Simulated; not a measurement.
# PaSb (rocksalt): the equilibrium volume, part 3 of 4

At what volume is PaSb (rocksalt) free of pressure? The start comes from a prototype table, not from a measured structure.

DFT PBE+U (U_eff = 3 eV on Pa 5f), scalar-relativistic, plane waves, PAW. The steps go on from the part before.

## (4) Volume 33.729 Å³/atom

input.yaml

```yaml
crystal:
  lattice:
    - [0.0, 3.2309875693, 3.2309875693]
    - [3.2309875693, 0.0, 3.2309875693]
    - [3.2309875693, 3.2309875693, 0.0]
  atoms:
    - { symbol: Pa, position: [0.5, 0.5, 0.5], spin: 1.78 }
    - { symbol: Sb, position: [0.0, 0.0, 0.0] }
basis:
  ecutwfc: 420
  ecutrho_ratio: 4
kpoints:
  mp_grid: { grid: [8, 8, 8] }
hamiltonian:
  xc: pbe
  hubbard:
    sites:
      - { species: Pa, l: f, u_eff: 3.0, starting_ns: start.occupation_matrices }
    ns_hold: { iters: 6 }
scf:
  occupations: { method: gaussian, width: 0.05 }
  lower_state_search: "off"
output:
  forces: true
  stress: true
  eigenvalues: true
  populations: true
  hubbard: { sites: [{ species: Pa, l: f }] }
magnetization:
  spin_polarized: true
```

The open shells start from the occupation matrices of the run at the neighbouring geometry (file start.occupation_matrices).

The program printed:

```text
Warning: crystal.symmetry: narrowed to the stabiliser of the occupation matrices — unitary ops 48 → 8; lowered by the specified shell (site 0, l: f); largest admitted image defect 1.0e-15, smallest excluded 1.4e-4 — at a rounding scale rather than a splitting's, so precision (not physics) most likely lowered the group: (i) a fixed point transcribed at too few decimals — re-emit the block at full precision (to 7 decimals or more, rounded to nearest) from a symmetrised source (a converged report's `n_mat` / `n_mat_spinor`) (of a frozen-density pass: in the run whose state it reads); (ii) an ideal-frame block (an integer orbital projector, an idealised texture) on a cell whose axes stand turned off the Cartesian frame, by the skew part of `crystal.lattice` components quoted to fewer than ~8 significant digits (a pasted vc-relax cell, a converted CIF) or by a rigid turn of the whole cell — no re-emission of the block helps: idealise the lattice (type its vectors, and each `position_ang` with them, on the ideal axes at full precision, or, with the positions in fractional coordinates, give it by lengths and angles where the standard orientation, in which the cell is then laid, is the block's frame; more digits alone cure only the first) (of a frozen-density pass: in the run whose state it reads); (iii) or the lowering is deliberate and this small, and then it is physics — the group the occupation matrices admit
Warning: RAYON_NUM_THREADS=2 ignored (pool sized by the plan → 2); use --threads N
Pa: projections on atomic orbitals take those of the free atom [Xe 4f14 5d10] 5f2 6s2 6p6 6d1 7s2, of charge +0.00 (hamiltonian.pseudopotentials.projection_atoms); the dataset's partial waves leave at most 6.5e-5 of an orbital's norm unspanned inside its sphere
Sb: projections on atomic orbitals take those of the free atom [Kr] 4d10 5s2 5p3, of charge +0.00 (hamiltonian.pseudopotentials.projection_atoms); the dataset's partial waves leave at most 3.6e-6 of an orbital's norm unspanned inside its sphere
hamiltonian.hubbard.sites[].starting_ns: atoms 0 take their starting occupation matrices from start.occupation_matrices, whose run converged (SHA-256 )
band count auto-derived: 24, from the close of a first SCF at 19 (N_el = 28.0; filled up to band 14; 19 by the electrons, moments and atoms)
Engine: dft, x86_64-unknown-linux-gnu
Pseudopotentials: kind: paw
Pseudopotential: Pa, paw, valence charge 13, recommended cutoff 420 eV (normal), Pa.paw
Pseudopotential: Sb, paw, valence charge 15, recommended cutoff 420 eV (normal), Sb.paw
Functional definition: PBE
  parameter kappa = 0.804
  parameter beta = 0.06672455060314922
  exchange = pbe_x(kappa = kappa, mu = beta*pi^2/3)
  correlation = pbe_c(beta = beta)
Crystal: 2 atoms, lattice volume = 67.458 Å³
Basis set: ecut = 420 eV, 1363 PW (Γ), exchange–correlation on 64×64×64 points (8 copies of the dense FFT grid, shifted against one another)
Bands: 19, of which v1, the nominal top of the filled ones, is band 14 counted from 1 (13 counted from 0)
Symmetry: 8 space group operations
k-points: 95 of 512
Non-local potential: Pa, projectors of the file, l = 0: 3, l = 1: 2, l = 2: 2, l = 3: 3
Non-local potential: Sb, projectors of the file, l = 0: 2, l = 1: 2, l = 2: 2, l = 3: 2
PAW form: soft (Blöchl's): semilocal exchange-correlation on the pseudo side does not see the compensation charge
PAW one-centre angular grid: Pa, 590 points (default); XC on 64 Gauss nodes
PAW one-centre angular grid: Sb, 590 points (default); XC on 64 Gauss nodes
Initial density: superposition of atomic densities (chi_scale 0.1, normalization cell)
Starting moments: Σ|m| = 1.78 μB on 1 of 2 sites
Initial wavefunctions: pseudopotential atomic-orbital guess
Functional: x = pbe(κ = 0.804, μ = 0.2195149727645171), c = pbe(β = 0.06672455060314922)
iter 1 solved again at ethr=2.29e-3 eV; its pass at ethr=3.10e-3 eV (dr2=6.40e-1 eV) is discarded
SCF iter   1: F=—  HF=-20131.530478 eV  |F-HF|=—  |Δ(HF+E_count)|=         —  Δρ=4.50e-2 (↑4.50e-2 ↓2.18e-2)  dr2=6.37e-1  dr2_m=5.58e-1  M=1.847 μB ∫|m|=1.948 μB  β_m=1.00  ethr=2.29e-3  ⟨swp⟩=1.0  Hψ=21043  notcnv=0
preconditioner: auto → Kerker (q_TF=auto, 2.356 Å⁻¹)  [metal: Δε(μ)=0.032 eV  Ē_g=5.405 eV  σ=0.050 eV  W_gap=0.33  n_scr=14 (ndim 8)  ℏωp=14.3 eV  f_vac=0.000  D(μ)=0.95/eV (n_scr^D=0)]
spin=Collinear: Kerker preconditioning applied to the charge; magnetization (m = ρ↑ − ρ↓) channel mixes plain (no charge-response kernel on spin).
SCF iter   2: F=—  HF=-20131.661969 eV  |F-HF|=—  |Δ(HF+E_count)|=   1.31e-1  Δρ=1.83e-2 (↑1.83e-2 ↓1.11e-2)  dr2=4.07e-1  dr2_m=1.34e-2  M=1.824 μB ∫|m|=1.957 μB  β_m=1.00  ethr=2.28e-3  ⟨swp⟩=2.7  Hψ=6054  notcnv=0  defer=27
SCF iter   3: F=—  HF=-20131.707914 eV  |F-HF|=—  |Δ(HF+E_count)|=   4.59e-2  Δρ=1.36e-2 (↑1.36e-2 ↓3.79e-3)  dr2=1.98e-1  dr2_m=2.02e-2  M=1.737 μB ∫|m|=1.839 μB  β_m=0.30  ethr=1.45e-3  ⟨swp⟩=3.6  Hψ=10030  notcnv=0  defer=90
SCF iter   4: F=—  HF=-20131.749822 eV  |F-HF|=—  |Δ(HF+E_count)|=   4.19e-2  Δρ=8.63e-3 (↑8.63e-3 ↓3.48e-3)  dr2=1.10e-1  dr2_m=5.40e-3  M=1.752 μB ∫|m|=1.861 μB  β_m=0.30  ethr=7.08e-4  ⟨swp⟩=2.2  Hψ=4907  notcnv=0  defer=133
SCF iter   5: F=—  HF=-20131.771974 eV  |F-HF|=—  |Δ(HF+E_count)|=   2.22e-2  Δρ=2.32e-3 (↑2.32e-3 ↓1.95e-3)  dr2=9.54e-3  dr2_m=7.36e-5  M=1.765 μB ∫|m|=1.892 μB  β_m=0.30  ethr=3.93e-4  ⟨swp⟩=3.1  Hψ=5299  notcnv=0  defer=135
SCF iter   6: F=—  HF=-20131.790344 eV  |F-HF|=—  |Δ(HF+E_count)|=   1.84e-2  Δρ=2.31e-3 (↑2.31e-3 ↓6.30e-4)  dr2=4.77e-3  dr2_m=1.11e-3  M=1.793 μB ∫|m|=1.928 μB  β_m=1.00  ethr=3.41e-5  ⟨swp⟩=2.6  Hψ=7067  notcnv=0  defer=135
SCF iter   7: F=—  HF=-20131.797281 eV  |F-HF|=—  |Δ(HF+E_count)|=   6.94e-3  Δρ=1.04e-3 (↑1.04e-3 ↓4.80e-4)  dr2=2.43e-3  dr2_m=5.89e-5  M=1.795 μB ∫|m|=1.932 μB  β_m=1.00  ethr=1.70e-5  ⟨swp⟩=2.2  Hψ=4934  notcnv=0  defer=133
Mixer restart at iter 7: flushing history
SCF iter   8: F=—  HF=-20131.801448 eV  |F-HF|=—  |Δ(HF+E_count)|=         —  Δρ=2.37e-4 (↑1.71e-4 ↓2.37e-4)  dr2=7.21e-5  dr2_m=9.98e-6  M=1.789 μB ∫|m|=1.927 μB  β_m=0.30  ethr=8.69e-6  ⟨swp⟩=2.2  Hψ=5821  notcnv=0  defer=133
Mixer restart at iter 8: flushing history
spin-set hold released at iteration 8 (site moments contracting): the magnetisation degrees of freedom join the quasi-Newton model from the next iteration; the mixer history was flushed
SCF iter   9: F=—  HF=-20131.803761 eV  |F-HF|=—  |Δ(HF+E_count)|=   2.31e-3  Δρ=1.79e-4 (↑1.31e-4 ↓1.79e-4)  dr2=6.16e-5  dr2_m=3.89e-6  M=1.790 μB ∫|m|=1.927 μB  β_m=0.65  ethr=2.58e-7  ⟨swp⟩=2.4  Hψ=5721  notcnv=0  defer=133
SCF iter  10: F=—  HF=-20131.806030 eV  |F-HF|=—  |Δ(HF+E_count)|=   2.27e-3  Δρ=8.24e-5 (↑8.24e-5 ↓4.10e-5)  dr2=4.28e-6  dr2_m=1.53e-6  M=1.789 μB ∫|m|=1.926 μB  β_m=0.62  ethr=2.20e-7  ⟨swp⟩=2.0  Hψ=6489  notcnv=0  defer=132
SCF iter  11: F=—  HF=-20131.806034 eV  |F-HF|=—  |Δ(HF+E_count)|=   4.64e-6  Δρ=7.03e-5 (↑7.03e-5 ↓2.63e-5)  dr2=3.14e-6  dr2_m=9.59e-7  M=1.789 μB ∫|m|=1.925 μB  β_m=0.81  ethr=1.53e-8  ⟨swp⟩=2.1  Hψ=4818  notcnv=0  defer=132
SCF iter  12: F=—  HF=-20131.806039 eV  |F-HF|=—  |Δ(HF+E_count)|=   4.13e-6  Δρ=2.79e-5 (↑2.79e-5 ↓8.05e-6)  dr2=3.41e-7  dr2_m=1.73e-7  M=1.788 μB ∫|m|=1.925 μB  β_m=0.91  ethr=1.12e-8  ⟨swp⟩=2.0  Hψ=6172  notcnv=0  defer=132
SCF iter  13: F=—  HF=-20131.806039 eV  |F-HF|=—  |Δ(HF+E_count)|=   5.48e-7  Δρ=1.61e-5 (↑1.61e-5 ↓2.77e-6)  dr2=1.50e-7  dr2_m=4.81e-8  M=1.788 μB ∫|m|=1.925 μB  β_m=0.95  ethr=3.57e-10  ⟨swp⟩=8.1  Hψ=17870  notcnv=0
SCF iter  14: F=-20131.806040 eV  HF=-20131.806040 eV  |F-HF|=1.96e-9  |Δ(HF+E_count)|=   4.46e-7  Δρ=4.52e-6 (↑4.52e-6 ↓2.33e-6)  dr2=2.39e-8  dr2_m=3.43e-9  M=1.788 μB ∫|m|=1.924 μB  ethr=3.57e-10  ⟨swp⟩=5.8  Hψ=16150  notcnv=0
SCF 1, on 19 bands, converged in 14 iterations: F = -20131.806040 eV; the run's SCF on all bands comes behind
The result of the SCF on 19 bands, without a stress, told ahead of the SCF on all bands, whose result is the run's:
SCF converged after 14 iterations
Magnetization: 1.7877 μB (14.8939 up, 13.1061 down)
Absolute magnetization: 1.9229 μB (∫|ρ↑−ρ↓|, with the PAW one-centre terms)
Spin contamination: 0.0511 ħ² per cell (⟨S²⟩ above its minimum at these occupations)
Per-site moments (μB) at R_I (Å): [(1.5998559158573615, 1.33278237233625), (-0.05278167298274141, 1.33278237233625)]
Free energy (F): -20131.806040 eV
Harris-Foulkes:  -20131.806040 eV  (|F-HF|=1.96e-9)
Internal energy: -20131.804577 eV  (E = F + TS)
E sigma→0 (E₀):  -20131.805309 eV
Entropy (-TS):   -0.001462 eV (-0.731 meV/atom)
Fermi energy:    11.583056 eV
--- Per-component energies (eV) ---
  E_band       = -184.145692
  E_kinetic    = 450.538030
  E_local      = -2178.746076  (includes V_loc(G=0)·N_el)
  E_nonlocal   = 570.245640
  E_hartree    = 926.912063
  E_xc         = -367.178496
  E_vxc        = -266.477234  (∫ρ·V_xc dr)
  E_hubbard    = 0.604761  (on-site DFT+U / exact-exchange correction)
  E_vhub       = -1.608610  (the Hubbard potential's part of the band-sum identity)
  E_paw        = -17047.957515  (= ΣΔE_a)
  E_vpaw       = -611.920252  (= ΣTr[D̂ρ^β])
  E_aug_tail   = 0.000002  (compensation charges beyond the density's cutoff)
  E_ewald      = -2486.222986
  E_smearing   = -0.001462  (= −TS)
  E_closure    = 0.000000  (closes the sum)
  Σ components = -20131.806040   (vs F -20131.806040, Δ=0.00e0)
--- Specified on-site occupations, and those of the state reported ---
  electrons in the specified blocks: 1.8884 specified, 1.8787 found
  site 0 (l=f) ↑: largest change of an orbital's occupation 0.0089; electrons 1.7959 specified, 1.7829 found; spectral distance 0.0110
  site 0 (l=f) ↓: largest change of an orbital's occupation 0.0007; electrons 0.0924 specified, 0.0958 found; spectral distance 0.0013
--- Forces (eV/Å), atoms counted from 1 ---
  atom   1  Pa     0.00000000     0.00000000     0.00000000
  atom   2  Sb    -0.00000000     0.00000000    -0.00000000
  max |Σ_I F_I| component: 2.37e-29 eV/Å
--- Band table (eV; the first three rows and the last of 190) ---
  k-point 0 ↑: bands = ["-30.3503", "-16.7283", "-16.7237", "-16.6966", "-16.6922", "-16.6922", "-6.9985", "-6.9985", "-6.9463", "1.6415", "9.9626", "9.9629", "11.2297", "11.9161", "11.9161", "11.9738", "12.6748", "12.7232", "13.4348"]
  k-point 1 ↑: bands = ["-30.3493", "-16.7289", "-16.7241", "-16.6964", "-16.6921", "-16.6919", "-7.0364", "-6.9988", "-6.9559", "1.8319", "9.5950", "9.8211", "10.4700", "11.6743", "11.8330", "12.1875", "12.3960", "12.7500", "13.7490"]
  k-point 2 ↑: bands = ["-30.3469", "-16.7302", "-16.7253", "-16.6958", "-16.6916", "-16.6913", "-7.1409", "-6.9996", "-6.9620", "2.3336", "8.5600", "9.4784", "9.6975", "11.3090", "11.4924", "12.7227", "12.8181", "12.8744", "14.0725"]
  k-point 94 ↓: bands = ["-29.4652", "-16.7378", "-16.7325", "-16.7131", "-16.7016", "-16.7016", "-6.3998", "-6.3997", "-6.3710", "2.4231", "9.4857", "10.5089", "10.6902", "10.6902", "14.2405", "14.3206", "14.6920", "14.7409", "14.9836"]
Bands: 24, of which v1, the nominal top of the filled ones, is band 14 counted from 1 (13 counted from 0)
Initial density: handed on by an earlier stage of this run
Starting moments: Σ|m| = 1.78 μB on 1 of 2 sites; this step starts from the density that it was given
iter 1 solved again at ethr=2.14e-7 eV; its pass at ethr=3.10e-3 eV (dr2=5.98e-5 eV) is discarded
SCF iter   1: F=—  HF=-20131.806040 eV  |F-HF|=—  |Δ(HF+E_count)|=         —  Δρ=4.32e-6 (↑4.32e-6 ↓2.36e-6)  dr2=2.23e-8  dr2_m=3.53e-9  M=1.788 μB ∫|m|=1.924 μB  β_m=0.30  ethr=2.14e-7  ⟨swp⟩=3.3  Hψ=33319  notcnv=0
eigensolver tolerance schedule: the retry pair's looser diagonalisation over-reported the residual by 2684.48 of it (diagonalisation noise at 0.23 of the residual, at the tolerance the schedule requests for it); recorded, not acted on — ethr = c·dr2/N_el stays at c = 1.0e-1
preconditioner: auto → Kerker (q_TF=auto, 2.356 Å⁻¹)  [metal: Δε(μ)=0.013 eV  Ē_g=6.195 eV  σ=0.050 eV  W_gap=0.15  n_scr=14 (ndim 8)  ℏωp=14.3 eV  f_vac=0.000  D(μ)=1.17/eV (n_scr^D=8)]
spin=Collinear: Kerker preconditioning applied to the charge; magnetization (m = ρ↑ − ρ↓) channel mixes plain (no charge-response kernel on spin).
SCF iter   2: F=-20131.806040 eV  HF=-20131.806040 eV  |F-HF|=2.78e-9  |Δ(HF+E_count)|=   6.24e-8  Δρ=3.88e-6 (↑3.88e-6 ↓1.72e-6)  dr2=1.63e-8  dr2_m=2.57e-9  M=1.788 μB ∫|m|=1.924 μB  ethr=7.95e-11  ⟨swp⟩=6.6  Hψ=18398  notcnv=0
SCF 2 converged in 2 iterations: F = -20131.806040 eV  dr2 = 1.63e-8
SCF converged after 16 iterations (14 of them on 19 bands)
Magnetization: 1.7877 μB (14.8939 up, 13.1061 down)
Absolute magnetization: 1.9229 μB (∫|ρ↑−ρ↓|, with the PAW one-centre terms)
Spin contamination: 0.0511 ħ² per cell (⟨S²⟩ above its minimum at these occupations)
Per-site moments (μB) at R_I (Å): [(1.5998524233427143, 1.33278237233625), (-0.052781575575875934, 1.33278237233625)]
Free energy (F): -20131.806040 eV
Harris-Foulkes:  -20131.806040 eV  (|F-HF|=2.78e-9)
Internal energy: -20131.804577 eV  (E = F + TS)
E sigma→0 (E₀):  -20131.805308 eV
Entropy (-TS):   -0.001462 eV (-0.731 meV/atom)
Fermi energy:    11.583059 eV
--- Per-component energies (eV) ---
  E_band       = -184.145214
  E_kinetic    = 450.538248
  E_local      = -2178.745052  (includes V_loc(G=0)·N_el)
  E_nonlocal   = 570.245174
  E_hartree    = 926.911121
  E_xc         = -367.178557
  E_vxc        = -266.477310  (∫ρ·V_xc dr)
  E_hubbard    = 0.604765  (on-site DFT+U / exact-exchange correction)
  E_vhub       = -1.608575  (the Hubbard potential's part of the band-sum identity)
  E_paw        = -17047.957292  (= ΣΔE_a)
  E_vpaw       = -611.919811  (= ΣTr[D̂ρ^β])
  E_aug_tail   = 0.000002  (compensation charges beyond the density's cutoff)
  E_ewald      = -2486.222986
  E_smearing   = -0.001462  (= −TS)
  E_closure    = 0.000000  (closes the sum)
  Σ components = -20131.806040   (vs F -20131.806040, Δ=0.00e0)
--- Specified on-site occupations, and those of the state reported ---
  electrons in the specified blocks: 1.8884 specified, 1.8787 found
  site 0 (l=f) ↑: largest change of an orbital's occupation 0.0089; electrons 1.7959 specified, 1.7829 found; spectral distance 0.0110
  site 0 (l=f) ↓: largest change of an orbital's occupation 0.0007; electrons 0.0924 specified, 0.0958 found; spectral distance 0.0013
--- Forces (eV/Å), atoms counted from 1 ---
  atom   1  Pa     0.00000000     0.00000000     0.00000000
  atom   2  Sb     0.00000000     0.00000000    -0.00000000
  max |Σ_I F_I| component: 3.63e-29 eV/Å
--- Stress (GPa, compression-positive) ---
       -2.108003      -0.000000      -0.000313
       -0.000000      -0.532489       0.000000
       -0.000313       0.000000      -2.108003
  P = ⅓ Tr σ = -1.5828 GPa (-15.828 kbar)
--- Band table (eV; the first three rows and the last of 190) ---
  k-point 0 ↑: bands = ["-30.3503", "-16.7283", "-16.7236", "-16.6966", "-16.6922", "-16.6922", "-6.9985", "-6.9985", "-6.9463", "1.6415", "9.9626", "9.9629", "11.2297", "11.9161", "11.9161", "11.9738", "12.6748", "12.7232", "13.4348", "13.4351", "13.6400", "14.0365", "14.6160", "14.6160"]
  k-point 1 ↑: bands = ["-30.3493", "-16.7288", "-16.7241", "-16.6963", "-16.6920", "-16.6919", "-7.0364", "-6.9989", "-6.9560", "1.8319", "9.5950", "9.8211", "10.4700", "11.6743", "11.8330", "12.1875", "12.3960", "12.7500", "13.7490", "13.8493", "14.1151", "14.4715", "14.6825", "14.9007"]
  k-point 2 ↑: bands = ["-30.3469", "-16.7301", "-16.7252", "-16.6958", "-16.6916", "-16.6912", "-7.1409", "-6.9997", "-6.9620", "2.3336", "8.5600", "9.4784", "9.6975", "11.3090", "11.4924", "12.7227", "12.8181", "12.8744", "14.0724", "14.3538", "14.4014", "14.5870", "14.6615", "16.2224"]
  k-point 94 ↓: bands = ["-29.4653", "-16.7377", "-16.7324", "-16.7131", "-16.7015", "-16.7015", "-6.3998", "-6.3997", "-6.3710", "2.4231", "9.4857", "10.5089", "10.6902", "10.6902", "14.2405", "14.3206", "14.6920", "14.7409", "14.9836", "15.1546", "15.1547", "15.5377", "15.5377", "15.6555"]
Occupation matrices written to <dir>
--- Löwdin populations: 2 sites ---
  site symbol       q [e]    m [muB]
     0     Pa     12.9630     1.9133
     1     Sb     14.9937    -0.1373
  spilling = 0.001543 (of n_electrons = 28.000000)
--- Occupation matrices: 1 shell (run DFT+U table (all-electron-ortho-atomic); ε = 1.11e-2) ---
  Pa0 f_5F: site group Oh (m-3m)
  Pa0 f_5F up     Tr n = 1.7829  λ = 0.008 0.012 0.012 0.012 0.023 0.858 0.858  [5× yz2 0.20 (T2u 0.56) T2u(0.56) | 2× z3 0.45 (T1u 0.91) T1u(0.91)]
  Pa0 f_5F dn     Tr n = 0.0958  λ = 0.003 0.010 0.010 0.010 0.020 0.020 0.022  [7× z3 0.14 (T1u 0.43) T1u(0.43)]
  specified occupation → Pa0 f_5F up: matrix, ‖Δ‖_F = 0.0127, Tr Δ = +0.0130, displaced = 0.0112, d_λ = 0.0110; orbital distance = 0.0075
  specified occupation → Pa0 f_5F dn: matrix, ‖Δ‖_F = 0.0013, Tr Δ = -0.0033, displaced = 0.0017, d_λ = 0.0013; orbital distance = 0.0000
  Tr n, λ and their labels are of the run-group-symmetrised matrices; stabiliser: 16 of 96 elements of G0×{1,Θ} (closed), max defect 2.8e-4 at τ = 2.3e-3
```

It took 32 s on 2 threads of an x86-64 CPU, shared host; peak memory 0.68 GiB.

Read off: volume 33.729 Å³/atom, pressure -1.58 GPa, a metal on this mesh, moments in the atoms' spheres Pa 1.60; Sb -0.05 μB.

[end of part 3 of 4]
